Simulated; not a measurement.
# C2H4GeO: rigid scan of one bond length from a Python script

Wanted for C2H4GeO: a rigid scan of one bond length.

Computed with the Python package of the program. Level of theory: PBE+D3(BJ)/def2-SVP.

### Step 1. Starting point

Bond lengths: C1–C2 1.149 Å, C2–Ge3 1.874 Å, Ge3–O4 1.711 Å, C1–H5 1.119 Å, Ge3–H6 1.571 Å, Ge3–H7 1.595 Å, O4–H8 0.970 Å. Angles: C1–C2–Ge3 178.6°, C2–C1–H5 176.8°, C2–Ge3–O4 112.3°, C2–Ge3–H6 109.1°, C2–Ge3–H7 109.5°, O4–Ge3–H6 110.4°, O4–Ge3–H7 108.4°, H6–Ge3–H7 107.0°, Ge3–O4–H8 108.1°.

The script holds or builds the structure itself.

### Step 2. Script

The input, run_scan.py:

```python
'''Stretching a bond of C2H4GeO, the rest held rigid.'''

import warnings

import dft as az
import numpy as np


def main() -> None:
    warnings.simplefilter('ignore', az.DeckWarning)

    molecule = (
        az.Crystal.molecule()
        .atom('C', (-0.5644, 1.9019, -1.1844))
        .atom('C', (-0.209, 1.004, -0.5624))
        .atom('Ge', (0.402, -0.4686, 0.4219))
        .atom('O', (-0.7024, -1.775, 0.3908))
        .atom('H', (-0.9687, 2.765, -1.7713))
        .atom('H', (0.6763, -0.0195, 1.9025))
        .atom('H', (1.7918, -0.9697, -0.178))
        .atom('H', (-0.3334, -2.4952, 0.9251))
    )

    symbols = [site.symbol for site in molecule.cartesian_sites]
    start = np.array([site.position_ang for site in molecule.cartesian_sites])
    axis = (start[5] - start[2]) / np.linalg.norm(start[5] - start[2])
    moving = [5]
    lengths, energies = [1.383, 1.446, 1.508, 1.571, 1.634, 1.697, 1.76, 1.854], []
    for length in lengths:
        xyz = start.copy()
        xyz[moving] += (length - np.linalg.norm(start[5] - start[2])) * axis
        point = az.Crystal.molecule()
        for symbol, place in zip(symbols, xyz):
            point = point.atom(symbol, place.tolist())
        base = (
            point.calculation()
            .basis(gaussian='def2-SVP')
            .functional('pbe', dispersion='d3bj')
        )
        report = base.run().report
        energies.append(report['free_energy_ev'])
        print(f'r = {length:6.3f} A  E = {energies[-1]:.5f} eV  <S^2> = {abs(report["mean_field"]["state"]["spin_squared"]):.3f}')

    # quartic fit about the minimum
    fit = np.polynomial.Polynomial.fit(lengths, np.array(energies) - min(energies), 4).convert()
    roots = [r.real for r in fit.deriv().roots() if abs(r.imag) < 1e-9 and fit.deriv(2)(r.real) > 0]
    r_e = min(roots, key=lambda r: abs(r - lengths[int(np.argmin(energies))]))
    print(f'minimum of the fit at {r_e:.4f} A, force constant {fit.deriv(2)(r_e):.2f} eV/A^2')


if __name__ == '__main__':
    main()
```

### Step 3. The calls as engine input

The engine receives this input (first run):

```yaml
crystal:
  periodic: [false, false, false]
  atoms:
    - { symbol: C, position_ang: [-0.5644, 1.9019, -1.1844] }
    - { symbol: C, position_ang: [-0.209, 1.004, -0.5624] }
    - { symbol: Ge, position_ang: [0.402, -0.4686, 0.4219] }
    - { symbol: O, position_ang: [-0.7024, -1.775, 0.3908] }
    - { symbol: H, position_ang: [-0.9687, 2.765, -1.7713] }
    - { symbol: H, position_ang: [0.643422628667184, -0.07332875488723173, 1.7250365074904581] }
    - { symbol: H, position_ang: [1.7918, -0.9697, -0.178] }
    - { symbol: H, position_ang: [-0.3334, -2.4952, 0.9251] }
basis:
  gaussian:
    orbitals: def2-SVP
hamiltonian:
  xc: pbe
  dispersion: d3bj
```

### Step 4. Running it

The run is started by

```sh
python run_scan.py
```

The log of the run:

```text
r =  1.383 A  E = -60678.07806 eV  <S^2> = 0.000
r =  1.446 A  E = -60678.27332 eV  <S^2> = 0.000
r =  1.508 A  E = -60678.36801 eV  <S^2> = 0.000
r =  1.571 A  E = -60678.38842 eV  <S^2> = 0.000
r =  1.634 A  E = -60678.35079 eV  <S^2> = 0.000
r =  1.697 A  E = -60678.26970 eV  <S^2> = 0.000
r =  1.760 A  E = -60678.15679 eV  <S^2> = 0.000
r =  1.854 A  E = -60677.94930 eV  <S^2> = 0.000
minimum of the fit at 1.5587 A, force constant 15.50 eV/A^2
```

Wall time 18 s (1 thread of Arm Neoverse V1, shared host); peak memory 0.19 GiB.

### Step 5. What changed from run to run

The engine's inputs for some of the other runs:

Run 3, against run 1:

```diff
@@ -9 +9 @@
-    - { symbol: H, position_ang: [0.643422628667184, -0.07332875488723173, 1.7250365074904581] }
+    - { symbol: H, position_ang: [0.6652431844035528, -0.03760286505419049, 1.842818187487788] }
```

Run 4, against run 1:

```diff
@@ -9 +9 @@
-    - { symbol: H, position_ang: [0.643422628667184, -0.07332875488723173, 1.7250365074904581] }
+    - { symbol: H, position_ang: [0.6762407444946826, -0.019597016578337723, 1.9021801542064423] }
```

Run 7, against run 1:

```diff
@@ -9 +9 @@
-    - { symbol: H, position_ang: [0.643422628667184, -0.07332875488723173, 1.7250365074904581] }
+    - { symbol: H, position_ang: [0.7092334247680722, 0.034420528849220644, 2.080266054362405] }
```

### Step 6. The engine's runs

From the records of these 8 runs:

| run | distance (Å) | energy from run 4 (eV) | SCF cycles | CPU time (s) |
| --- | --- | --- | --- | --- |
| 1 | 1.38 | 0.3104 | 18 | 2.6 |
| 2 | 1.45 | 0.1151 | 18 | 2.3 |
| 3 | 1.51 | 0.0204 | 18 | 2.3 |
| 4 | 1.57 | 0.0000 | 18 | 2.2 |
| 5 | 1.63 | 0.0376 | 18 | 2.2 |
| 6 | 1.70 | 0.1187 | 17 | 2.1 |
| 7 | 1.76 | 0.2316 | 17 | 2 |
| 8 | 1.85 | 0.4391 | 15 | 1.9 |

### Step 7. Results

| quantity | value |
| --- | --- |
| bond length at the fit's minimum | 1.5587 Å |
| runs compared | 8 |
| range of energy | 0.439 eV |
| lowest point, distance (Å) | 1.57 |

In words: The lowest point, at 1.57, lies inside the range. The ends stand 0.31 and 0.439 eV above it. The rest of the molecule is held rigid at a force-field or estimated start geometry, and the basis set is modest; single-reference methods fail as a bond breaks. The orbitals are restricted, so S² is zero by construction.
